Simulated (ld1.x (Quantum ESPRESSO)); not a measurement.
# Pseudopotential generation for Ir: PAW, LDA (PW92)

Task: generate the file, and judge it by its errors in other configurations, its logarithmic derivatives, its ghosts and its cutoff.

Method: ld1.x (Quantum ESPRESSO) 7.5, LDA (PW92), scalar-relativistic.

**1. The design**

Typed settings, in words:

```json
{
 "element": "iridium (Ir, Z = 77)",
 "type": "PAW",
 "frozen core": "[Kr] 4d10",
 "valence charge": "31",
 "reference configuration": "4f14 5s2 5p6 5d7 6s1 6p0 (charge +1)",
 "partial waves": "5s (bound): rcut 1.40, rcutus 1.75 bohr; 6s (bound): rcut 1.40, rcutus 1.75 bohr; 5p (bound): rcut 1.45, rcutus 1.95 bohr; 6p (bound, empty): rcut 1.45, rcutus 1.95 bohr; 5d (bound): rcut 2.00, rcutus 2.35 bohr; 5d channel at 3.05 Ry: rcut 2.00, rcutus 2.35 bohr; 4f (bound): rcut 0.75, rcutus 0.85 bohr; 4f channel at -0.7 Ry: rcut 0.75, rcutus 0.85 bohr",
 "local potential": "all-electron potential smoothed inside 2.00 bohr (lloc = -2)",
 "core correction": "Bessel-smoothed model core inside 0.65 bohr",
 "augmentation charge": "BESSEL, radius 0.85 bohr"
}
```

**2. Generation**

The input, Ir.in:

```
 &input
   title='Ir', zed=77., rel=1, dft='PW', iswitch=3,
   config='[Xe] 4f14 5d7 6s1 6p0',
   nld=4, rlderiv=2.55, eminld=-10.0, emaxld=5.0, deld=0.04
 /
 &inputp
   pseudotype=3, lpaw=.true., tm=.true., lloc=-2, rcloc=2.00,
   nlcc=.true., new_core_ps=.true., rcore=0.65,
   which_augfun='BESSEL', rmatch_augfun=0.85,
   file_pseudopw='Ir.UPF', file_wfcaegen='ae.wfc', file_wfcncgen='nc.wfc', file_beta='beta', file_chi='chi', file_wfcusgen='us.wfc'
 /
8
5S  1  0   2.00   0.00  1.40  1.75  0.0
6S  2  0   1.00   0.00  1.40  1.75  0.0
5P  2  1   6.00   0.00  1.45  1.95  0.0
6P  3  1   0.00   0.00  1.45  1.95  0.0
5D  3  2   7.00   0.00  2.00  2.35  0.0
5D  3  2   0.00   3.05  2.00  2.35  0.0
4F  4  3  14.00   0.00  0.75  0.85  0.0
4F  4  3   0.00  -0.70  0.75  0.85  0.0
 &test
   configts(1)='4f14 5s2 5p6 5d7 6s1 6p0'
 /
```

Run with:

```console
ld1.x < Ir.in > Ir.out
```

Output in Ir.out (without the banner and most projector matrices):

```text
     Program LD1 v.7.5
     --------------------------- All-electron run ----------------------------

     Ir
     scalar relativistic calculation

     atomic number is 77.00
     dft =PW   lsd =0 sic =0 latt =0  beta=0.20 tr2=1.0E-14
     Exchange-correlation= PW
                           (   1   4   0   0   0   0   0)
     mesh =1277 r(mesh) = 100.10249 a.u. xmin = -7.00 dx = 0.01250
     1 Ry =  13.60569312 eV, c = 137.03599908

     n l     nl                  e(Ry)          e(Ha)          e(eV)
     1 0     1S 1( 2.00)     -5592.1309     -2796.0654    -76084.8168
     2 0     2S 1( 2.00)      -978.8494      -489.4247    -13317.9240
     2 1     2P 1( 6.00)      -850.7156      -425.3578    -11574.5757
     3 0     3S 1( 2.00)      -229.3866      -114.6933     -3120.9637
     3 1     3P 1( 6.00)      -191.9289       -95.9644     -2611.3251
     4 0     4S 1( 2.00)       -49.3695       -24.6847      -671.7062
     4 1     4P 1( 6.00)       -37.0811       -18.5406      -504.5143
     3 2     3D 1(10.00)      -150.6472       -75.3236     -2049.6597
     5 0     5S 1( 2.00)        -7.8408        -3.9204      -106.6791
     5 1     5P 1( 6.00)        -4.6543        -2.3272       -63.3251
     4 2     4D 1(10.00)       -21.9933       -10.9967      -299.2346
     4 3     4F 1(14.00)        -5.2116        -2.6058       -70.9073
     5 2     5D 1( 7.00)        -1.1455        -0.5727       -15.5849
     6 0     6S 1( 1.00)        -1.0223        -0.5111       -13.9088
     6 1     6P 1( 0.00)        -0.5452        -0.2726        -7.4178

     final scf error:  9.8E-15 reached in  30 iterations

     Etot =  -35634.241410 Ry,  -17817.120705 Ha, -484828.553300 eV

     Ekin =   39617.216512 Ry,   19808.608256 Ha,  539019.690250 eV
     Encl =  -88404.232510 Ry,  -44202.116255 Ha,-1202800.858305 eV
     Eh   =   13824.337818 Ry,    6912.168909 Ha,  188089.697977 eV
     Exc  =    -671.563230 Ry,    -335.781615 Ha,   -9137.083222 eV

     normalization and overlap integrals

     s(1S/1S) =  1.000000  <r> =   0.0174  <r2> =    0.0004  r(max) =   0.0108
     s(2S/2S) =  1.000000  <r> =   0.0736  <r2> =    0.0064  r(max) =   0.0620
     s(2P/2P) =  1.000000  <r> =   0.0663  <r2> =    0.0054  r(max) =   0.0514
     s(3S/3S) =  1.000000  <r> =   0.1906  <r2> =    0.0415  r(max) =   0.1749
     s(3P/3P) =  1.000000  <r> =   0.1914  <r2> =    0.0425  r(max) =   0.1749
     s(4S/4S) =  1.000000  <r> =   0.4236  <r2> =    0.2025  r(max) =   0.3990
     s(4P/4P) =  1.000000  <r> =   0.4508  <r2> =    0.2311  r(max) =   0.4195
     s(3D/3D) =  1.000000  <r> =   0.1733  <r2> =    0.0352  r(max) =   0.1414
     s(5S/5S) =  1.000000  <r> =   0.9769  <r2> =    1.0714  r(max) =   0.8880
     s(5P/5P) =  1.000000  <r> =   1.1329  <r2> =    1.4535  r(max) =   1.0062
     s(4D/4D) =  1.000000  <r> =   0.4787  <r2> =    0.2651  r(max) =   0.4247
     s(4F/4F) =  1.000000  <r> =   0.5352  <r2> =    0.3511  r(max) =   0.3940
     s(5D/5D) =  1.000000  <r> =   1.6717  <r2> =    3.3142  r(max) =   1.2920
     s(6S/6S) =  1.000000  <r> =   2.6858  <r2> =    8.1431  r(max) =   2.3249
     s(6P/6P) =  1.000000  <r> =   3.5718  <r2> =   14.4912  r(max) =   3.0228

     ------------------------ End of All-electron run ------------------------

     --------------------- Generating PAW atomic setup --------------------

      Generating local potential from pseudized AE potential:
      Matching radius rcloc =   2.0000
      Enforcing V''(0)=0 (lloc=-2)

      Local pseudo, rcloc= 1.976 Estimated cut-off energy=     8.25 Ry

      Computing core charge for nlcc:

       r > 0.66 : true rho core
      Core charge pseudized with two Bessel functions
      Integrated core pseudo-charge :  25.89
      Wfc-us  5S rcutus= 1.744  Estimated cut-off energy=    18.78 Ry
      Wfc-us  6S rcutus= 1.744  Estimated cut-off energy=    38.20 Ry
      Wfc-us  5P rcutus= 1.927  Estimated cut-off energy=    23.44 Ry
      Wfc-us  6P rcutus= 1.927  Estimated cut-off energy=    43.77 Ry
      Wfc-us  5D rcutus= 2.354  Estimated cut-off energy=    21.34 Ry
      Wfc-us  5D rcutus= 2.354  Estimated cut-off energy=    20.02 Ry
      Wfc-us  4F rcutus= 0.845  Estimated cut-off energy=   224.91 Ry
      Wfc-us  4F rcutus= 0.845  Estimated cut-off energy=   338.75 Ry

     Required augmentation: BESSEL   radius:    0.850000
     Suggested rho cutoff for augmentation: 211.34 Ry

     Estimated PAW energy =-1555.673801 Ryd

     The PAW screened D coefficients
    -3.36826     0.23671     0.00000     0.00000     0.00000     0.00000
     0.00000     0.00000
     0.23671    -0.46706     0.00000     0.00000     0.00000     0.00000
     0.00000     0.00000
     0.00000     0.00000    -3.71952    -0.69173     0.00000     0.00000
     0.00000     0.00000
     0.00000     0.00000    -0.69173    -1.25450     0.00000     0.00000
     0.00000     0.00000
     0.00000     0.00000     0.00000     0.00000    -1.09329    -0.16349
     0.00000     0.00000
     0.00000     0.00000     0.00000     0.00000    -0.16349     0.49291
     0.00000     0.00000
     0.00000     0.00000     0.00000     0.00000     0.00000     0.00000
   -21.30197   -11.17252
     0.00000     0.00000     0.00000     0.00000     0.00000     0.00000
   -11.17252   -10.55120

     The PAW descreened D coefficients (US)
    -5.46033    -5.40583     0.00000     0.00000     0.00000     0.00000
     0.00000     0.00000
    -5.40583    -4.53993     0.00000     0.00000     0.00000     0.00000
     0.00000     0.00000
     0.00000     0.00000     2.79860    -6.20818     0.00000     0.00000
     0.00000     0.00000
     0.00000     0.00000    -6.20818    -6.77489     0.00000     0.00000
     0.00000     0.00000
     0.00000     0.00000     0.00000     0.00000     8.55913     7.64453
     0.00000     0.00000
     0.00000     0.00000     0.00000     0.00000     7.64453     3.35203
     0.00000     0.00000
     0.00000     0.00000     0.00000     0.00000     0.00000     0.00000
   -17.00977    -9.42122
     0.00000     0.00000     0.00000     0.00000     0.00000     0.00000
    -9.42122    -9.43249

     ------------------- End of pseudopotential generation -------------------

     [... the all-electron block is printed once more ...]


     Computing logarithmic derivative in   2.55350
     Computing logarithmic derivative in   2.55350
     Computing the partial wave expansion
     R is outside the sphere for l=    0 j= 0.00
     R is outside the sphere for l=    0 j= 0.00
     R is outside the sphere for l=    1 j= 0.00
     R is outside the sphere for l=    1 j= 0.00
     R is outside the sphere for l=    2 j= 0.00
     R is outside the sphere for l=    2 j= 0.00
     R is outside the sphere for l=    3 j= 0.00
     R is outside the sphere for l=    3 j= 0.00

     ---------------------- Testing the pseudopotential ----------------------

     Ir
     scalar relativistic calculation

     atomic number is 77.00   valence charge is 31.00
     dft = SLA  PW   NOGX NOGC   lsd =0 sic =0 latt =0  beta=0.20 tr2=1.0E-14
     mesh =1277 r(mesh) = 100.10249 xmin = -7.00 dx = 0.01250

     n l     nl             e AE (Ry)        e PS (Ry)    De AE-PS (Ry)
     4 3     4F   1(14.00)       -5.21159       -5.21148       -0.00011
     1 0     5S   1( 2.00)       -7.84077       -7.84073       -0.00004
     2 1     5P   1( 6.00)       -4.65431       -4.65426       -0.00004
     3 2     5D   1( 7.00)       -1.14547       -1.14544       -0.00003
     2 0     6S   1( 1.00)       -1.02228       -1.02228        0.00000
     3 1     6P   1( 0.00)       -0.54520       -0.54521        0.00001

     eps = 2.4E-15  iter = 13

     Etot =  -35634.241410 Ry,  -17817.120705 Ha, -484828.553300 eV
     Etotps = -1555.673804 Ry,    -777.836902 Ha,  -21166.020370 eV

     Ekin =    1619.747212 Ry,     809.873606 Ha,   22037.783498 eV
     Encl =   -3381.474593 Ry,   -1690.737296 Ha,  -46007.305610 eV
     Ehrt =     877.617102 Ry,     438.808551 Ha,   11940.588967 eV
     Ecxc =    -671.563524 Ry,    -335.781762 Ha,   -9137.087226 eV
     (Ecc =    -120.832883 Ry,     -60.416442 Ha,   -1644.015126 eV)

     ---------------------- End of pseudopotential test ----------------------
```

It took 3.8 s on 1 thread of Neoverse-V1, shared host. (Generation and the later configuration tests together.)

All-electron and pseudo partial waves u(r) = r·R(r), from the program's wave files:

```csv
r (bohr),6s AE,6s PS,5d AE,5d PS
0.118,0.1282,0.3044,0.2603,0.0012
0.235,-0.0680,0.5669,-0.1448,0.0095
0.353,-0.2126,0.7593,-0.3944,0.0311
0.470,-0.0311,0.8584,-0.2750,0.0695
0.588,0.1975,0.8608,0.0029,0.1268
0.705,0.3244,0.7757,0.2853,0.2007
0.822,0.3353,0.6243,0.5139,0.2875
0.940,0.2593,0.4315,0.6763,0.3818
1.058,0.1338,0.2257,0.7770,0.4755
1.175,-0.0101,0.0309,0.8281,0.5602
1.292,-0.1535,-0.1409,0.8437,0.6303
1.410,-0.2862,-0.2853,0.8341,0.6810
1.528,-0.4008,-0.4019,0.8075,0.7091
1.645,-0.4947,-0.4950,0.7705,0.7148
1.763,-0.5695,-0.5695,0.7269,0.7006
1.880,-0.6252,-0.6252,0.6805,0.6710
1.998,-0.6646,-0.6646,0.6327,0.6308
2.115,-0.6894,-0.6894,0.5857,0.5858
2.232,-0.7019,-0.7019,0.5401,0.5402
2.350,-0.7043,-0.7043,0.4961,0.4961
2.468,-0.6981,-0.6981,0.4544,0.4544
2.585,-0.6851,-0.6851,0.4155,0.4155
2.702,-0.6669,-0.6669,0.3792,0.3792
2.820,-0.6443,-0.6443,0.3453,0.3453
2.938,-0.6186,-0.6186,0.3139,0.3139
3.055,-0.5909,-0.5909,0.2851,0.2851
```

[end of part 1 of 2]
